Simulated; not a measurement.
# Al5Ni2Pt3: one candidate of a structure search

The task: take a trial cell of Al5Ni2Pt3 to zero force and stress.

Program: an electronic-structure code. Level of theory: DFT PBE, scalar-relativistic, plane waves, PAW. These are calculated values, not measurements.

**1. The starting structure**

The structure is tetragonal, space group P4/mmm (No. 123). The conventional cell has a = 3.083 Å, b = 3.083 Å, c = 15.414 Å, α = 90.00°, β = 90.00°, γ = 90.00°. Al (site symmetry 4mm) is surrounded by 4 Ni at 2.67 Å and 4 Pt at 2.67 Å. Around Al (site symmetry 4mm) lie 8 Pt at 2.67 Å. Al (site symmetry 4/mmm) is surrounded by 8 Ni at 2.67 Å. Ni (site symmetry 4mm) is surrounded by 8 Al at 2.67 Å. Pt (site symmetry 4mm) is surrounded by 8 Al at 2.67 Å. Pt (site symmetry 4/mmm) is surrounded by 8 Al at 2.67 Å.

Coordinates:

```cif
data_structure
_symmetry_space_group_name_H-M 'P4/mmm'
_symmetry_Int_Tables_number 123
_cell_length_a 3.0829
_cell_length_b 3.0829
_cell_length_c 15.4144
_cell_angle_alpha 90.000
_cell_angle_beta 90.000
_cell_angle_gamma 90.000
_cell_volume 146.50
loop_
_atom_site_label
_atom_site_type_symbol
_atom_site_symmetry_multiplicity
_atom_site_Wyckoff_symbol
_atom_site_fract_x
_atom_site_fract_y
_atom_site_fract_z
_atom_site_occupancy
Al1 Al 2 g 0.00000 0.00000 0.70000 1
Al2 Al 2 g 0.00000 0.00000 0.90000 1
Al3 Al 1 b 0.00000 0.00000 0.50000 1
Ni1 Ni 2 h 0.50000 0.50000 0.40000 1
Pt1 Pt 2 h 0.50000 0.50000 0.80000 1
Pt2 Pt 1 c 0.50000 0.50000 0.00000 1
```

The start is an ordering of an alloy on its end members' structure types: elements ordered on the sites of the AlNi type, Ni/Pt on Ni (P4/mmm, No. 123).

**2. The guess as it stands, on a coarse mesh**

input.yaml

```yaml
crystal:
  lattice:
    - [3.08288655, 0.0, 0.0]
    - [0.0, 3.08288655, 0.0]
    - [0.0, 0.0, 15.41443274]
  atoms:
    - { symbol: Al, position: [0.0, 0.0, 0.7] }
    - { symbol: Al, position: [0.0, 0.0, 0.9] }
    - { symbol: Al, position: [0.0, 0.0, 0.1] }
    - { symbol: Al, position: [0.0, 0.0, 0.3] }
    - { symbol: Al, position: [0.0, 0.0, 0.5] }
    - { symbol: Ni, position: [0.5, 0.5, 0.4], spin: 2.0 }
    - { symbol: Ni, position: [0.5, 0.5, 0.6], spin: 2.0 }
    - { symbol: Pt, position: [0.5, 0.5, 0.8] }
    - { symbol: Pt, position: [0.5, 0.5, 0.0] }
    - { symbol: Pt, position: [0.5, 0.5, 0.2] }
basis:
  ecutwfc: 420
kpoints:
  mp_grid: { grid: [6, 6, 1] }
hamiltonian:
  xc: pbe
scf:
  occupations: { method: gaussian, width: 0.1 }
  lower_state_search: "off"
output:
  forces: true
  stress: true
  eigenvalues: true
  populations: true
magnetization:
  spin_polarized: true
```

The run is started by

```console
$ dft run input.yaml --threads 4 --pin off --max-ram 8192MiB --backend cpu --events-out ev --progress --plain --runs-dir out
```

What it wrote (excerpt; [...] marks lines left out):

```text
Warning: RAYON_NUM_THREADS=4 ignored (pool sized by the plan → 4); use --threads N
[...]
Pseudopotentials: kind: paw
Pseudopotential: Al, paw, valence charge 3, recommended cutoff 420 eV (normal), Al.paw
Pseudopotential: Ni, paw, valence charge 18, recommended cutoff 420 eV (normal), Ni.paw
Pseudopotential: Pt, paw, valence charge 18, recommended cutoff 420 eV (normal), Pt.paw
Functional definition: PBE
[...]
Crystal: 10 atoms, lattice volume = 146.502 Å³
Basis set: ecut = 420 eV, 2883 PW (Γ), exchange–correlation on 48×48×216 points (8 copies of the dense FFT grid, shifted against one another)
Bands: 66, of which v1, the nominal top of the filled ones, is band 53 counted from 1 (52 counted from 0)
Symmetry: 16 space group operations
Space group: P4/mmm (ITA 123), of the structure as read, at distance tolerance 5.3e-5 Å
[...]
WARN: the starting moments were not kept: the SCF closed with an absolute magnetisation of 7.9e-6 μB, where they sum to 4 μB in size (2 sites). That is at most 0.1 of that sum. Measured as dr2_m measures the in/out step, that magnetisation stands 4.7e-12 eV from none, at or under the [...]
  atom   5  Al    -0.00000000     0.00000000     0.00000000
  atom   6  Ni     0.00000000     0.00000000     0.03935279
  atom   7  Ni    -0.00000000     0.00000000    -0.03935279
  atom   8  Pt     0.00000000     0.00000000    -0.18584774
[...]
--- Stress (GPa, compression-positive) ---
       -7.236828      -0.000000      -0.000000
       -0.000000      -7.236828      -0.000000
       -0.000000      -0.000000      -7.511863
  P = ⅓ Tr σ = -7.3285 GPa (-73.285 kbar)
--- Band table (eV; the first three rows and the last of 20) ---
[...]
--- Löwdin populations: 10 sites ---
  site symbol       q [e]    m [muB]
     0     Al      3.2301     0.0000
     1     Al      3.1277     0.0000
     2     Al      3.1277     0.0000
     3     Al      3.2301     0.0000
     4     Al      3.3350     0.0000
     5     Ni     17.4947     0.0000
     6     Ni     17.4947     0.0000
     7     Pt     17.7365     0.0000
     8     Pt     17.7348    -0.0000
     9     Pt     17.7365     0.0000
  spilling = 0.007162 (of n_electrons = 105.000000)
```

It took 4.2 s on 4 threads of Intel Xeon 6975P-C (Granite Rapids), shared host; peak memory 0.7 GiB.

Per atom:

| atom | Löwdin electrons |
| --- | --- |
| Al1 | 3.23 |
| Al2 | 3.13 |
| Al3 | 3.13 |
| Al4 | 3.23 |
| Al5 | 3.33 |
| Ni6 | 17.49 |
| Ni7 | 17.49 |
| Pt8 | 17.74 |
| Pt9 | 17.73 |
| Pt10 | 17.74 |

The Löwdin counts miss 0.75 of the 105 electrons, which the atomic orbitals do not span, so they are no charges.

Read-out: pressure -7.3 GPa, largest force 0.98 eV/Å, gap on this mesh none (metal). A guess like this is first relaxed loosely on the coarse mesh.

(Part 1 of 4 ends here.)
